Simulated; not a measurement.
# CH6OSeSi: atomisation energy from a Python script

How much energy holds CH6OSeSi together? A script is to give an atomisation energy; the system is CH6OSeSi.

Computed with an electronic-structure code through its Python package. Level of theory: B3LYP/6-31G*.

## 1. The system

Bond lengths: O1–C2 1.342 Å, C2–Si3 1.857 Å, Si3–Se4 2.281 Å, O1–H5 1.038 Å, C2–H6 1.118 Å, C2–H7 1.135 Å, Si3–H8 1.532 Å, Si3–H9 1.463 Å, Se4–H10 1.472 Å. Angles: O1–C2–Si3 106.8°, O1–C2–H6 111.3°, O1–C2–H7 111.5°, Si3–C2–H6 110.0°, Si3–C2–H7 108.9°, H6–C2–H7 108.3°, C2–O1–H5 107.3°, C2–Si3–Se4 110.1°, C2–Si3–H8 107.5°, C2–Si3–H9 109.9°, Se4–Si3–H8 106.2°, Se4–Si3–H9 114.0°, H8–Si3–H9 108.7°, Si3–Se4–H10 91.5°.

ch6osesi.xyz, read by the script:

```xyz
10

O    -1.32750    1.00390   -0.33350
C    -0.18790    0.83430    0.35420
Si    0.13640   -0.99270    0.41620
Se    0.48090   -1.80100   -1.68920
H    -1.51180    2.02420   -0.37730
H    -0.27580    1.24240    1.39090
H     0.68630    1.34580   -0.15810
H     1.45030   -1.20300    1.17620
H    -0.93970   -1.66490    1.14360
H     1.57190   -0.84010   -1.92010
```

## 2. The script

Contents of ch6osesi.py:

```python
'''Atomisation energy of CH6OSeSi at the given geometry.'''

from collections import Counter

import dft


def energy_of(molecule, charge=0, unpaired=0):
    calc = (
        molecule.calculation()
        .basis(gaussian='6-31G*')
        .functional('b3lyp')
        .accuracy('medium')
    )
    if charge:
        calc = calc.charge(charge)
    if unpaired:
        calc = calc.spin('collinear', total=unpaired)
    report = calc.run(threads=1, pin='off').report
    if report['published_state_doubts']:
        print('  doubts:', report['published_state_doubts'])
    return report['free_energy_ev']

ch6osesi = dft.Crystal.molecule_from_extxyz('ch6osesi.xyz')

# Hund ground states
unpaired = {'O': 2, 'C': 2, 'Si': 2, 'Se': 2, 'H': 1}
counts = Counter(site.symbol for site in ch6osesi.cartesian_sites)
atom_energy = {s: energy_of(dft.Crystal.molecule().atom(s, (0, 0, 0)), 0, unpaired[s]) for s in counts}
whole = energy_of(ch6osesi, 0, 0)
for s, e in atom_energy.items():
    print(f'{s:2s} x{counts[s]}  {e:14.5f} eV')
print(f'CH6OSeSi: {whole:.5f} eV')
split = sum(counts[s] * e for s, e in atom_energy.items()) - whole
print(f'atomisation energy (no zero-point term): {split:.3f} eV, {split / sum(counts.values()):.3f} eV an atom')
```

## 3. What the engine is handed

The package turns the script's settings into the engine's input (first run):

```yaml
crystal:
  periodic: [false, false, false]
  atoms:
    - { symbol: O, position_ang: [0.0, 0.0, 0.0] }
accuracy: medium
basis:
  gaussian:
    orbitals: "6-31G*"
hamiltonian:
  xc: b3lyp
magnetization:
  spin_polarized: true
  initial_magnetization: 2.0
```

## 4. The run

Run with:

```
> python ch6osesi.py
```

What it wrote:

```text
O  x1     -2042.50349 eV
C  x1     -1029.84974 eV
Si x1     -7874.20605 eV
Se x1    -65340.92694 eV
H  x6       -13.61312 eV
CH6OSeSi: -76401.86103 eV
atomisation energy (no zero-point term): 32.696 eV, 3.270 eV an atom
```

Wall time 5.9 s (1 thread of Arm Neoverse V2, shared host); peak memory 0.26 GiB.

## 5. What changed from run to run

The engine's inputs for some of the other runs:

Run 3, against run 1:

```diff
@@ -4 +4 @@
-    - { symbol: O, position_ang: [0.0, 0.0, 0.0] }
+    - { symbol: Si, position_ang: [0.0, 0.0, 0.0] }
```

Run 5, against run 1:

```diff
@@ -4 +4 @@
-    - { symbol: O, position_ang: [0.0, 0.0, 0.0] }
+    - { symbol: H, position_ang: [0.0, 0.0, 0.0] }
@@ -13 +13 @@
-  initial_magnetization: 2.0
+  initial_magnetization: 1.0
```

Run 6, against run 1:

```diff
@@ -4 +4,10 @@
-    - { symbol: O, position_ang: [0.0, 0.0, 0.0] }
+    - { symbol: O, position_ang: [-1.3275, 1.0039, -0.3335] }
+    - { symbol: C, position_ang: [-0.1879, 0.8343, 0.3542] }
+    - { symbol: Si, position_ang: [0.1364, -0.9927, 0.4162] }
+    - { symbol: Se, position_ang: [0.4809, -1.801, -1.6892] }
+    - { symbol: H, position_ang: [-1.5118, 2.0242, -0.3773] }
+    - { symbol: H, position_ang: [-0.2758, 1.2424, 1.3909] }
+    - { symbol: H, position_ang: [0.6863, 1.3458, -0.1581] }
+    - { symbol: H, position_ang: [1.4503, -1.203, 1.1762] }
+    - { symbol: H, position_ang: [-0.9397, -1.6649, 1.1436] }
+    - { symbol: H, position_ang: [1.5719, -0.8401, -1.9201] }
@@ -11,3 +19,0 @@
-magnetization:
-  spin_polarized: true
-  initial_magnetization: 2.0
```

Lines on the test bed's own set-up are left out of the output.

## 6. The engine's runs

From the records of these 6 runs:

| run | system | unpaired or total moment | energy (eV) | <S²> | SCF cycles | CPU time (s) |
| --- | --- | --- | --- | --- | --- | --- |
| 1 | O | 2 | -2042.5035 | 2.00 | 11 | 0.12 |
| 2 | C | 2 | -1029.8497 | 2.00 | 10 | 0.12 |
| 3 | Si | 2 | -7874.2060 | 2.00 | 22 | 0.33 |
| 4 | Se | 2 | -65340.9269 | 2.00 | 37 | 1.1 |
| 5 | H | 1 | -13.6131 | 0.75 | 8 | 0.04 |
| 6 | CH6OSeSi | not set | -76401.8610 | 0.00 | 17 | 3.7 |

Totals carry meaning only in balanced differences at one level of theory.

## 7. What came out

```
                         quantity      value
atomisation energy, no zero point  32.696 eV
                    runs compared          6
```

In words: Zero-point motion and spin-orbit terms of the atoms are left out, and both would lower it. 32.696 eV from the electronic energies, without the zero-point term. Reading the output:
- The geometry is a force-field or estimated start, not a minimum of this method, and the basis set is short of its limit. All parts are taken at fixed geometry, without zero-point energy.
- b3lyp holds the VWN-RPA fit, as in Gaussian; the form of ORCA and Turbomole is b3lyp5.
- The spin-orbit lowering of heavy atoms is left out.
